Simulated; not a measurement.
# Yb2AlAs3: from a guess to a relaxed structure, part 2 of 3

The task: take a trial cell of Yb2AlAs3 to zero force and stress.

DFT PBE, scalar-relativistic, plane waves, PAW.

**3. A loose first relaxation**

Edit input.yaml of step 2 so:

```diff
@@ -25 +25,6 @@
   eigenvalues: true
+relax:
+  adjacent_minimum: "off"
+  f_tol: 0.04
+  max_steps: 70
+  cell: { stress_tol: 0.4 }
```

Run with:

```console
$ dft run input.yaml --threads 1 --pin off --max-ram 2560MiB --backend cpu --events-out ev --progress --plain --runs-dir out
```

The log of the run:

```text
Warning: RAYON_NUM_THREADS=1 ignored (pool sized by the plan → 1); use --threads N
Engine: dft, aarch64-unknown-linux-gnu
Pseudopotentials: kind: paw
Pseudopotential: Yb, paw, valence charge 24, recommended cutoff 420 eV (normal), Yb.paw
Pseudopotential: Al, paw, valence charge 3, recommended cutoff 420 eV (normal), Al.paw
Pseudopotential: As, paw, valence charge 15, recommended cutoff 420 eV (normal), As.paw
Functional definition: PBE
  parameter kappa = 0.804
  parameter beta = 0.06672455060314922
  exchange = pbe_x(kappa = kappa, mu = beta*pi^2/3)
  correlation = pbe_c(beta = beta)
Crystal: 6 atoms, lattice volume = 161.961 Å³
Basis set: ecut = 420 eV, 3157 PW (Γ), exchange–correlation on 80×80×72 points (8 copies of the dense FFT grid, shifted against one another)
Bands: 58, of which v1, the nominal top of the filled ones, is band 48 counted from 1 (47 counted from 0)
Symmetry: 16 space group operations
Space group: P4/mmm (ITA 123), of the structure as read, at distance tolerance 5.5e-5 Å
k-points: 18 of 64
Non-local potential: Yb, projectors of the file, l = 0: 3, l = 1: 2, l = 2: 2, l = 3: 3
Non-local potential: Al, projectors of the file, l = 0: 2, l = 1: 2, l = 2: 1
Non-local potential: As, projectors of the file, l = 0: 2, l = 1: 2, l = 2: 3, l = 3: 1
PAW form: soft (Blöchl's): semilocal exchange-correlation on the pseudo side does not see the compensation charge
PAW one-centre angular grid: Yb, 590 points (default); XC on 64 Gauss nodes
PAW one-centre angular grid: Al, 110 points (default); XC on 64 Gauss nodes
PAW one-centre angular grid: As, 590 points (default); XC on 64 Gauss nodes
Initial density: superposition of atomic densities (neutral atoms: chi_scale 0, normalization atom), corrected by the library's trained network
Initial wavefunctions: pseudopotential atomic-orbital guess
Functional: x = pbe(κ = 0.804, μ = 0.2195149727645171), c = pbe(β = 0.06672455060314922)
SCF iter   1: F=—  HF=-42692.883964 eV  |F-HF|=—  |Δ(HF+E_count)|=         —  Δρ=2.30e-2  dr2=9.55e-1  ethr=1.77e-3  ⟨swp⟩=7.1  Hψ=3858  notcnv=0  defer=2
preconditioner: auto → LDOS  [metal: Δε(μ)=0.007 eV  Ē_g=5.104 eV  σ=0.100 eV  W_gap=0.04  n_scr=38 (ndim 8)  ℏωp=20.6 eV  f_vac=0.041  D(μ)=7.87/eV (n_scr^D=72)  β→1.0]
SCF iter   2: F=—  HF=-42694.491358 eV  |F-HF|=—  |Δ(HF+E_count)|=    1.61e0  Δρ=1.93e-1  dr2=5.39e1  ethr=9.95e-4  ⟨swp⟩=3.7  Hψ=2310  notcnv=0  defer=60  recentre
SCF iter   3: F=—  HF=-42692.869073 eV  |F-HF|=—  |Δ(HF+E_count)|=    1.62e0  Δρ=2.19e-2  dr2=8.29e-1  ethr=9.95e-4  ⟨swp⟩=3.1  Hψ=2304  notcnv=0  defer=16
SCF iter   4: F=—  HF=-42692.818244 eV  |F-HF|=—  |Δ(HF+E_count)|=   5.08e-2  Δρ=1.24e-2  dr2=3.14e-1  ethr=8.63e-4  ⟨swp⟩=1.8  Hψ=1260  notcnv=0  defer=22
SCF iter   5: F=—  HF=-42692.798675 eV  |F-HF|=—  |Δ(HF+E_count)|=   1.96e-2  Δρ=7.41e-3  dr2=1.08e-1  ethr=3.27e-4  ⟨swp⟩=1.1  Hψ=987  notcnv=0  defer=22
SCF iter   6: F=—  HF=-42692.797276 eV  |F-HF|=—  |Δ(HF+E_count)|=   1.40e-3  Δρ=8.48e-3  dr2=1.29e-1  ethr=1.12e-4  ⟨swp⟩=1.3  Hψ=1041  notcnv=0  defer=22
SCF iter   7: F=—  HF=-42692.791011 eV  |F-HF|=—  |Δ(HF+E_count)|=   6.26e-3  Δρ=5.25e-3  dr2=5.16e-2  ethr=1.12e-4  ⟨swp⟩=1.0  Hψ=985  notcnv=0  defer=22
SCF iter   8: F=—  HF=-42692.787822 eV  |F-HF|=—  |Δ(HF+E_count)|=   3.19e-3  Δρ=2.34e-3  dr2=9.72e-3  ethr=5.37e-5  ⟨swp⟩=1.6  Hψ=1054  notcnv=0  defer=25
SCF iter   9: F=—  HF=-42692.789513 eV  |F-HF|=—  |Δ(HF+E_count)|=   1.69e-3  Δρ=5.14e-3  dr2=3.95e-2  ethr=1.01e-5  ⟨swp⟩=2.0  Hψ=1946  notcnv=0  defer=54  recentre
SCF iter  10: F=—  HF=-42692.787971 eV  |F-HF|=—  |Δ(HF+E_count)|=   1.54e-3  Δρ=2.73e-3  dr2=1.29e-2  ethr=1.01e-5  ⟨swp⟩=2.0  Hψ=1538  notcnv=0  defer=54
SCF iter  11: F=—  HF=-42692.787046 eV  |F-HF|=—  |Δ(HF+E_count)|=   9.24e-4  Δρ=3.49e-4  dr2=2.54e-4  ethr=1.01e-5  ⟨swp⟩=1.1  Hψ=986  notcnv=0  defer=54
SCF iter  12: F=—  HF=-42692.787065 eV  |F-HF|=—  |Δ(HF+E_count)|=   1.85e-5  Δρ=2.23e-4  dr2=9.22e-5  ethr=2.64e-7  ⟨swp⟩=2.0  Hψ=1597  notcnv=0  defer=54
SCF iter  13: F=—  HF=-42692.787137 eV  |F-HF|=—  |Δ(HF+E_count)|=   7.25e-5  Δρ=2.43e-4  dr2=8.45e-5  ethr=9.60e-8  ⟨swp⟩=2.0  Hψ=1411  notcnv=0  defer=54
SCF iter  14: F=—  HF=-42692.787131 eV  |F-HF|=—  |Δ(HF+E_count)|=   6.61e-6  Δρ=1.46e-4  dr2=3.17e-5  ethr=8.80e-8  ⟨swp⟩=2.0  Hψ=1269  notcnv=0  defer=54
SCF iter  15: F=—  HF=-42692.787134 eV  |F-HF|=—  |Δ(HF+E_count)|=   3.24e-6  Δρ=1.19e-4  dr2=2.22e-5  ethr=3.30e-8  ⟨swp⟩=1.3  Hψ=991  notcnv=0  defer=54
SCF iter  16: F=—  HF=-42692.787133 eV  |F-HF|=—  |Δ(HF+E_count)|=   9.80e-7  Δρ=3.06e-5  dr2=1.47e-6  ethr=2.31e-8  ⟨swp⟩=1.0  Hψ=983  notcnv=0  defer=54
SCF iter  17: F=-42692.787133 eV  HF=-42692.787133 eV  |F-HF|=6.22e-8  |Δ(HF+E_count)|=   4.90e-8  Δρ=6.44e-6  dr2=7.27e-8  ethr=1.04e-10  ⟨swp⟩=11.6  Hψ=6091  notcnv=0
SCF 1 converged in 17 iterations: F = -42692.787133 eV  dr2 = 7.27e-8
relax step   1: F+E_penalty+E_count = -42692.78713308 eV  Δ(F+E_penalty+E_count) = +0.000e0 eV  max|allowed force component| = 6.863e-29 eV/Å  Δτ_max = 0.0000 Å  P = +8.188 GPa  Ω = 161.961 Å³  (17 SCF iters, dr2 threshold 1.00e-7 eV, accepted)
Crystal: 6 atoms, lattice volume = 170.431 Å³
Basis set: ecut = 420 eV, 3333 PW (Γ), exchange–correlation on 80×80×72 points (8 copies of the dense FFT grid, shifted against one another)
Initial density: handed on by an earlier stage of this run
Initial wavefunctions: those handed on with the density
iter 1 solved again at ethr=4.43e-4 eV; its pass at ethr=3.10e-3 eV (dr2=4.25e-1 eV) is discarded
SCF iter   1: F=—  HF=-42693.667160 eV  |F-HF|=—  |Δ(HF+E_count)|=         —  Δρ=1.54e-2  dr2=4.26e-1  ethr=4.43e-4  ⟨swp⟩=2.2  Hψ=6705  notcnv=0
preconditioner: auto → LDOS  [metal: Δε(μ)=0.007 eV  Ē_g=4.871 eV  σ=0.100 eV  W_gap=0.04  n_scr=40 (ndim 8)  ℏωp=20.1 eV  f_vac=0.054  D(μ)=9.59/eV (n_scr^D=84)  β→1.0]
SCF iter   2: F=—  HF=-42694.568280 eV  |F-HF|=—  |Δ(HF+E_count)|=   9.01e-1  Δρ=1.40e-1  dr2=3.08e1  ethr=4.43e-4  ⟨swp⟩=3.7  Hψ=2534  notcnv=0  recentre
SCF iter   3: F=—  HF=-42693.648291 eV  |F-HF|=—  |Δ(HF+E_count)|=   9.20e-1  Δρ=1.24e-2  dr2=2.68e-1  ethr=4.43e-4  ⟨swp⟩=3.0  Hψ=2643  notcnv=0  defer=50
SCF iter   4: F=—  HF=-42693.631290 eV  |F-HF|=—  |Δ(HF+E_count)|=   1.70e-2  Δρ=7.35e-3  dr2=1.13e-1  ethr=2.79e-4  ⟨swp⟩=1.7  Hψ=1273  notcnv=0  defer=50
SCF iter   5: F=—  HF=-42693.621506 eV  |F-HF|=—  |Δ(HF+E_count)|=   9.78e-3  Δρ=4.36e-3  dr2=3.50e-2  ethr=1.18e-4  ⟨swp⟩=2.1  Hψ=1140  notcnv=0  defer=50
SCF iter   6: F=—  HF=-42693.619439 eV  |F-HF|=—  |Δ(HF+E_count)|=   2.07e-3  Δρ=1.37e-3  dr2=4.16e-3  ethr=3.65e-5  ⟨swp⟩=1.9  Hψ=1547  notcnv=0  defer=50
SCF iter   7: F=—  HF=-42693.619524 eV  |F-HF|=—  |Δ(HF+E_count)|=   8.53e-5  Δρ=1.54e-3  dr2=4.16e-3  ethr=4.33e-6  ⟨swp⟩=1.5  Hψ=1199  notcnv=0  defer=50
SCF iter   8: F=—  HF=-42693.619397 eV  |F-HF|=—  |Δ(HF+E_count)|=   1.27e-4  Δρ=8.81e-4  dr2=1.29e-3  ethr=4.33e-6  ⟨swp⟩=1.1  Hψ=987  notcnv=0  defer=50
SCF iter   9: F=—  HF=-42693.619368 eV  |F-HF|=—  |Δ(HF+E_count)|=   2.97e-5  Δρ=4.84e-4  dr2=4.24e-4  ethr=1.34e-6  ⟨swp⟩=1.2  Hψ=1072  notcnv=0  defer=50
SCF iter  10: F=—  HF=-42693.619422 eV  |F-HF|=—  |Δ(HF+E_count)|=   5.39e-5  Δρ=1.89e-4  dr2=6.56e-5  ethr=4.42e-7  ⟨swp⟩=1.7  Hψ=1170  notcnv=0  defer=49
SCF iter  11: F=—  HF=-42693.619422 eV  |F-HF|=—  |Δ(HF+E_count)|=   2.09e-7  Δρ=8.37e-5  dr2=1.27e-5  ethr=6.83e-8  ⟨swp⟩=1.9  Hψ=1266  notcnv=0  defer=49
SCF iter  12: F=—  HF=-42693.619421 eV  |F-HF|=—  |Δ(HF+E_count)|=   5.99e-7  Δρ=3.98e-5  dr2=4.36e-6  ethr=1.32e-8  ⟨swp⟩=1.8  Hψ=1336  notcnv=0  defer=49
SCF iter  13: F=-42693.619421 eV  HF=-42693.619421 eV  |F-HF|=1.49e-7  |Δ(HF+E_count)|=   2.11e-7  Δρ=1.88e-5  dr2=4.91e-7  ethr=6.25e-10  ⟨swp⟩=11.7  Hψ=6750  notcnv=0
SCF 2 converged in 13 iterations: F = -42693.619421 eV  dr2 = 4.91e-7
relax step   2: F+E_penalty+E_count = -42693.61942077 eV  Δ(F+E_penalty+E_count) = -8.323e-1 eV  max|allowed force component| = 3.691e-28 eV/Å  Δτ_max = 0.0000 Å  P = +3.775 GPa  Ω = 170.431 Å³  energy of the carried Pulay correction = -1.045e-3 eV  (13 SCF iters, dr2 threshold 6.00e-7 eV, accepted)
Crystal: 6 atoms, lattice volume = 177.435 Å³
Basis set: ecut = 420 eV, 3477 PW (Γ), exchange–correlation on 80×80×72 points (8 copies of the dense FFT grid, shifted against one another)
iter 1 solved again at ethr=3.43e-4 eV; its pass at ethr=3.10e-3 eV (dr2=3.29e-1 eV) is discarded
SCF iter   1: F=—  HF=-42693.966560 eV  |F-HF|=—  |Δ(HF+E_count)|=         —  Δρ=1.30e-2  dr2=3.26e-1  ethr=3.43e-4  ⟨swp⟩=2.2  Hψ=6909  notcnv=0
preconditioner: auto → LDOS  [metal: Δε(μ)=0.013 eV  Ē_g=4.745 eV  σ=0.100 eV  W_gap=0.07  n_scr=40 (ndim 8)  ℏωp=19.7 eV  f_vac=0.057  D(μ)=11.89/eV (n_scr^D=136)  β→1.0]
SCF iter   2: F=—  HF=-42694.342746 eV  |F-HF|=—  |Δ(HF+E_count)|=   3.76e-1  Δρ=8.60e-2  dr2=1.20e1  ethr=3.40e-4  ⟨swp⟩=3.5  Hψ=2531  notcnv=0  recentre
SCF iter   3: F=—  HF=-42693.952947 eV  |F-HF|=—  |Δ(HF+E_count)|=   3.90e-1  Δρ=1.04e-2  dr2=2.05e-1  ethr=3.40e-4  ⟨swp⟩=3.0  Hψ=2734  notcnv=0  defer=54
SCF iter   4: F=—  HF=-42693.939541 eV  |F-HF|=—  |Δ(HF+E_count)|=   1.34e-2  Δρ=6.58e-3  dr2=8.46e-2  ethr=2.14e-4  ⟨swp⟩=1.7  Hψ=1040  notcnv=0  defer=54
SCF iter   5: F=—  HF=-42693.934956 eV  |F-HF|=—  |Δ(HF+E_count)|=   4.59e-3  Δρ=3.78e-3  dr2=2.77e-2  ethr=8.82e-5  ⟨swp⟩=1.9  Hψ=1234  notcnv=0  defer=54
SCF iter   6: F=—  HF=-42693.933405 eV  |F-HF|=—  |Δ(HF+E_count)|=   1.55e-3  Δρ=6.44e-4  dr2=1.32e-3  ethr=2.88e-5  ⟨swp⟩=1.7  Hψ=1240  notcnv=0  defer=54
SCF iter   7: F=—  HF=-42693.933442 eV  |F-HF|=—  |Δ(HF+E_count)|=   3.76e-5  Δρ=4.72e-4  dr2=3.45e-4  ethr=1.37e-6  ⟨swp⟩=2.4  Hψ=1813  notcnv=0  defer=54
SCF iter   8: F=—  HF=-42693.933477 eV  |F-HF|=—  |Δ(HF+E_count)|=   3.43e-5  Δρ=5.83e-4  dr2=6.67e-4  ethr=3.60e-7  ⟨swp⟩=1.3  Hψ=1098  notcnv=0  defer=54
SCF iter   9: F=—  HF=-42693.933446 eV  |F-HF|=—  |Δ(HF+E_count)|=   3.09e-5  Δρ=1.57e-4  dr2=5.30e-5  ethr=3.60e-7  ⟨swp⟩=1.3  Hψ=1086  notcnv=0  defer=54
SCF iter  10: F=—  HF=-42693.933447 eV  |F-HF|=—  |Δ(HF+E_count)|=   1.47e-6  Δρ=3.14e-5  dr2=1.79e-6  ethr=5.52e-8  ⟨swp⟩=2.1  Hψ=1596  notcnv=0  defer=54
SCF iter  11: F=—  HF=-42693.933448 eV  |F-HF|=—  |Δ(HF+E_count)|=   3.75e-7  Δρ=5.73e-5  dr2=5.84e-6  ethr=6.25e-10  ⟨swp⟩=13.5  Hψ=6863  notcnv=0
SCF iter  12: F=—  HF=-42693.933448 eV  |F-HF|=—  |Δ(HF+E_count)|=   1.85e-8  Δρ=3.83e-5  dr2=2.70e-6  ethr=1.86e-9  ⟨swp⟩=1.0  Hψ=987  notcnv=0
SCF iter  13: F=-42693.933448 eV  HF=-42693.933448 eV  |F-HF|=5.40e-8  |Δ(HF+E_count)|=   9.13e-8  Δρ=6.87e-6  dr2=7.37e-8  ethr=6.25e-10  ⟨swp⟩=6.3  Hψ=5524  notcnv=0
SCF 3 converged in 13 iterations: F = -42693.933448 eV  dr2 = 7.37e-8
relax step   3: F+E_penalty+E_count = -42693.93344758 eV  Δ(F+E_penalty+E_count) = -3.140e-1 eV  max|allowed force component| = 6.153e-29 eV/Å  Δτ_max = 0.0000 Å  P = +1.222 GPa  Ω = 177.435 Å³  energy of the carried Pulay correction = -1.880e-3 eV  (13 SCF iters, dr2 threshold 6.00e-7 eV, accepted)
[... 20 lines left out ...]
relax step   4: F+E_penalty+E_count = -42693.98163121 eV  Δ(F+E_penalty+E_count) = -4.818e-2 eV  max|allowed force component| = 1.085e-29 eV/Å  Δτ_max = 0.0000 Å  P = -0.397 GPa  Ω = 183.374 Å³  energy of the carried Pulay correction = -2.575e-3 eV  (15 SCF iters, dr2 threshold 6.00e-7 eV, accepted)
[... 17 lines left out ...]
relax step   5: F+E_penalty+E_count = -42693.98872902 eV  Δ(F+E_penalty+E_count) = -7.098e-3 eV  max|allowed force component| = 3.875e-28 eV/Å  Δτ_max = 0.0000 Å  P = +0.033 GPa  Ω = 181.539 Å³  energy of the carried Pulay correction = -2.365e-3 eV  (11 SCF iters, dr2 threshold 6.00e-7 eV, accepted)
Basis set: ecut = 420 eV, 3567 PW (Γ), exchange–correlation on 80×80×80 points (8 copies of the dense FFT grid, shifted against one another)
Initial wavefunctions: pseudopotential atomic-orbital guess (no wavefunctions were taken with the density)
iter 1 solved again at ethr=1.88e-7 eV; its pass at ethr=3.10e-3 eV (dr2=1.80e-4 eV) is discarded
SCF iter   1: F=—  HF=-42693.995745 eV  |F-HF|=—  |Δ(HF+E_count)|=         —  Δρ=1.87e-4  dr2=1.09e-5  ethr=1.88e-7  ⟨swp⟩=3.9  Hψ=6998  notcnv=0
preconditioner: auto → LDOS  [metal: Δε(μ)=0.035 eV  Ē_g=4.641 eV  σ=0.100 eV  W_gap=0.19  n_scr=40 (ndim 8)  ℏωp=19.5 eV  f_vac=0.053  D(μ)=13.70/eV (n_scr^D=162)  β→1.0]
SCF iter   2: F=—  HF=-42693.995876 eV  |F-HF|=—  |Δ(HF+E_count)|=   1.31e-4  Δρ=2.09e-4  dr2=8.24e-5  ethr=1.14e-8  ⟨swp⟩=2.0  Hψ=1920  notcnv=0
SCF iter   3: F=—  HF=-42693.995874 eV  |F-HF|=—  |Δ(HF+E_count)|=   2.56e-6  Δρ=2.23e-4  dr2=7.16e-5  ethr=1.14e-8  ⟨swp⟩=2.0  Hψ=1909  notcnv=0
SCF iter   4: F=—  HF=-42693.995872 eV  |F-HF|=—  |Δ(HF+E_count)|=   2.37e-6  Δρ=5.22e-5  dr2=3.97e-6  ethr=1.14e-8  ⟨swp⟩=2.0  Hψ=1306  notcnv=0
SCF iter   5: F=—  HF=-42693.995871 eV  |F-HF|=—  |Δ(HF+E_count)|=   2.95e-7  Δρ=6.53e-5  dr2=7.55e-6  ethr=4.13e-9  ⟨swp⟩=1.0  Hψ=1044  notcnv=0
SCF iter   6: F=—  HF=-42693.995871 eV  |F-HF|=—  |Δ(HF+E_count)|=   2.93e-7  Δρ=3.97e-5  dr2=2.83e-6  ethr=4.13e-9  ⟨swp⟩=1.0  Hψ=1044  notcnv=0
SCF iter   7: F=—  HF=-42693.995871 eV  |F-HF|=—  |Δ(HF+E_count)|=   1.37e-7  Δρ=1.33e-5  dr2=3.18e-7  ethr=2.95e-9  ⟨swp⟩=1.1  Hψ=1045  notcnv=0
SCF iter   8: F=—  HF=-42693.995871 eV  |F-HF|=—  |Δ(HF+E_count)|=   1.83e-8  Δρ=1.96e-6  dr2=5.07e-9  ethr=3.31e-10  ⟨swp⟩=1.8  Hψ=1066  notcnv=0
SCF iter   9: F=-42693.995871 eV  HF=-42693.995871 eV  |F-HF|=1.73e-9  |Δ(HF+E_count)|=   1.80e-9  Δρ=1.14e-6  dr2=1.79e-9  ethr=4.00e-12  ⟨swp⟩=5.3  Hψ=4645  notcnv=0
SCF 6 converged in 9 iterations: F = -42693.995871 eV  dr2 = 1.79e-9
relax step   6: F+E_penalty+E_count = -42693.99587077 eV  Δ(F+E_penalty+E_count) = -7.142e-3 eV  max|allowed force component| = 3.649e-28 eV/Å  Δτ_max = 0.0000 Å  P = +0.098 GPa  Ω = 181.539 Å³  stress off target by 1.78e-1 GPa  SCF on the basis re-selected at this cell (its energy is not comparable with the rows above)  (9 SCF iters)
basis re-selected at this cell: Δ(F+E_penalty+E_count) = -7.142e-3 eV, ΔP = +0.065 GPa vs the last step (what re-selecting the basis moved, of the pressure what is left beyond the Pulay correction that the steps carried, after the strain that the cell walked since its last selection, with what the two solves' SCF thresholds leave and, on support functions, any second-order correction that the steps lacked; it is no measure of the basis error at this ecutwfc). The dense FFT grid was sized anew with the basis: this SCF ran on 40×40×40 points, the steps before it on 40×40×36, so part of this shift can come from that change (see relax.cell in the input reference). This SCF's stress stands 1.78e-1 GPa from its target on what of the cell is left free (relax.cell.stress_tol is 4.00e-1 GPa) and its largest allowed force component is 3.65e-28 eV/Å (relax.f_tol is 4.00e-2 eV/Å): within both
SCF converged after 9 iterations
Free energy (F): -42693.995871 eV
Harris-Foulkes:  -42693.995871 eV  (|F-HF|=1.73e-9)
Internal energy: -42693.927377 eV  (E = F + TS)
E sigma→0 (E₀):  -42693.961624 eV
Entropy (-TS):   -0.068494 eV (-11.416 meV/atom)
Fermi energy:    7.055812 eV
--- Per-component energies (eV) ---
  E_band       = -964.258265
  E_kinetic    = 1050.790321
  E_local      = -20699.366300  (includes V_loc(G=0)·N_el)
  E_nonlocal   = -938.568569
  E_hartree    = 9668.826557
  E_xc         = -606.342200
  E_vxc        = -676.011060  (∫ρ·V_xc dr)
  E_paw        = -20658.348797  (= ΣΔE_a)
  E_vpaw       = 961.249370  (= ΣTr[D̂ρ^β])
  E_aug_tail   = 0.000027  (compensation charges beyond the density's cutoff)
  E_ewald      = -10510.918417
  E_smearing   = -0.068494  (= −TS)
  E_closure    = -0.000000  (closes the sum)
  Σ components = -42693.995871   (vs F -42693.995871, Δ=0.00e0)
--- Forces (eV/Å), atoms counted from 1 ---
  atom   1  Yb     0.00000000    -0.00000000     0.00000000
  atom   2  Yb     0.00000000     0.00000000     0.00000000
  atom   3  Al     0.00000000     0.00000000     0.00000000
  atom   4  As    -0.00000000    -0.00000000     0.00000000
  atom   5  As    -0.00000000     0.00000000     0.00000000
  atom   6  As     0.00000000    -0.00000000    -0.00000000
  max |Σ_I F_I| component: 4.81e-29 eV/Å
--- Stress (GPa, compression-positive) ---
        0.058644      -0.000000      -0.000000
       -0.000000       0.058644      -0.000000
       -0.000000      -0.000000       0.178074
  P = ⅓ Tr σ = 0.0985 GPa (0.985 kbar)
--- Band table (eV; the first three rows and the last of 18) ---
  k-point 0: bands = ["-44.1457", "-44.1428", "-28.1737", "-28.1733", "-28.1669", "-28.1657", "-28.0541", "-28.0541", "-27.9922", "-27.9922", "-27.9804", "-27.9800", "-27.9351", "-27.8810", "-27.8810", "-27.7438", "-27.7300", "-16.5219", "-16.5219", "-16.4348", "-16.4213", "-16.3607", "-16.3607", "-3.4206", "-2.4536", "-2.4486", "2.2032", "4.9501", "4.9501", "5.2203", "6.1817", "6.2308", "6.2308", "6.2778", "6.4221", "6.4221", "6.4699", "6.4699", "6.4958", "6.5672", "6.5737", "6.5872", "6.5872", "6.6057", "7.2863", "7.2863", "7.3625", "7.8607", "7.8607", "7.9323", "8.1495", "9.1123", "9.1123", "9.7936", "9.7936", "10.1371", "10.6724", "11.0011"]
  k-point 1: bands = ["-44.1456", "-44.1428", "-28.1737", "-28.1734", "-28.1669", "-28.1657", "-28.0541", "-28.0541", "-27.9923", "-27.9923", "-27.9815", "-27.9812", "-27.9351", "-27.8810", "-27.8810", "-27.7438", "-27.7300", "-16.5215", "-16.5215", "-16.4382", "-16.4241", "-16.3603", "-16.3603", "-3.2102", "-2.4907", "-2.2545", "2.0748", "5.0875", "5.0875", "5.1040", "5.7115", "6.1176", "6.1176", "6.2102", "6.4534", "6.4534", "6.4726", "6.4745", "6.4745", "6.5592", "6.5721", "6.5865", "6.5865", "6.6056", "6.6317", "6.8714", "6.8714", "7.3286", "7.3983", "7.3983", "8.2045", "8.9712", "9.1720", "9.1720", "10.6398", "10.6398", "10.7701", "11.4735"]
  k-point 2: bands = ["-44.1456", "-44.1427", "-28.1737", "-28.1734", "-28.1669", "-28.1657", "-28.0541", "-28.0541", "-27.9923", "-27.9923", "-27.9827", "-27.9823", "-27.9351", "-27.8810", "-27.8810", "-27.7438", "-27.7300", "-16.5211", "-16.5211", "-16.4416", "-16.4270", "-16.3600", "-16.3600", "-2.9125", "-2.6065", "-2.0317", "1.9069", "4.9448", "5.0713", "5.3675", "5.3675", "5.7649", "5.7649", "6.0481", "6.4480", "6.4658", "6.4658", "6.4785", "6.5045", "6.5045", "6.5706", "6.5720", "6.5812", "6.5812", "6.6054", "6.6207", "6.6207", "6.9051", "7.1787", "7.1787", "8.2625", "8.3581", "9.0163", "9.0163", "10.8008", "11.5147", "11.8905", "11.8905"]
  k-point 17: bands = ["-44.1440", "-44.1440", "-28.1736", "-28.1736", "-28.1663", "-28.1663", "-28.0542", "-28.0540", "-27.9924", "-27.9922", "-27.9825", "-27.9825", "-27.9355", "-27.8810", "-27.8810", "-27.7451", "-27.7300", "-16.5615", "-16.4711", "-16.4339", "-16.4339", "-16.4258", "-16.3157", "-2.3861", "-2.2984", "-2.2984", "3.1377", "3.4504", "3.4504", "4.1427", "4.4477", "5.6837", "5.6837", "6.4496", "6.4496", "6.4618", "6.4718", "6.5095", "6.5167", "6.5564", "6.5564", "6.5619", "6.5704", "6.5904", "6.5904", "6.6074", "6.6110", "7.0327", "7.0327", "7.5149", "7.5217", "8.3346", "10.1408", "11.9658", "12.2845", "12.2845", "12.5491", "12.5491"]
--- Relaxed structure (5 steps of the walk, 5 accepted, 1 SCFs on fresh bases) ---
  F+E_penalty+E_count = -42693.99587077 eV   max|allowed force component| = 3.649e-28 eV/Å   (the final SCF, on the basis selected at the relaxed cell)
  cell:  # Å, volume = 181.5387 Å³
    - [5.767188704605132, 9.562291584703509e-35, 0.0]
    - [9.562291584703509e-35, 5.767188704605132, 0.0]
    - [0.0, 0.0, 5.458091325902947]
  atoms:
    - { symbol: Yb, position: [0.5, -6.960282876353989e-36, 0.0] }
    - { symbol: Yb, position: [5.120314181505028e-35, 0.5, 0.0] }
    - { symbol: Al, position: [1.0483858217035532e-35, 1.4441772582762562e-36, 0.0] }
    - { symbol: As, position: [0.5, 9.726479542112457e-36, 0.5000000000000001] }
    - { symbol: As, position: [3.4418653115948597e-35, 0.5, 0.5000000000000001] }
    - { symbol: As, position: [0.5, 0.5, 0.0] }
```

It took 3.3 min on 1 thread of Arm Neoverse N1, shared host; peak memory 0.51 GiB.

Step by step:

| step | E - E(step 1) (eV/cell) | largest force component (eV/Å) | pressure (GPa) | volume (Å³) |
| --- | --- | --- | --- | --- |
| 1 | 0.0000 | 0.0000 | 8.19 | 161.96 |
| 2 | -0.8323 | 0.0000 | 3.78 | 170.43 |
| 3 | -1.1463 | 0.0000 | 1.22 | 177.44 |
| 4 | -1.1945 | 0.0000 | -0.40 | 183.37 |
| 5 | -1.2016 | 0.0000 | 0.03 | 181.54 |
| 6 | -1.2087 | 0.0000 | 0.10 | 181.54 |

Step 1 is the start. Step 6 repeats the geometry before it on a plane-wave basis chosen anew for that cell, so its energy need not be comparable with the rows above.

|  | before | after | change |
| --- | --- | --- | --- |
| a (Å) | 5.774 | 5.767 | -0.1 % |
| b (Å) | 5.774 | 5.767 | -0.1 % |
| c (Å) | 4.859 | 5.458 | +12.3 % |
| volume (Å³/atom) | 26.99 | 30.26 | +12.1 % |
| shortest distance (Å) | 2.429 | 2.729 | +12.3 % |
| space group (0.01 Å) | P4/mmm | P4/mmm | same |

Forces and stress were held to the start's 16 operations: a distortion of lower symmetry was not tested.

(Part 2 of 3 ends here.)
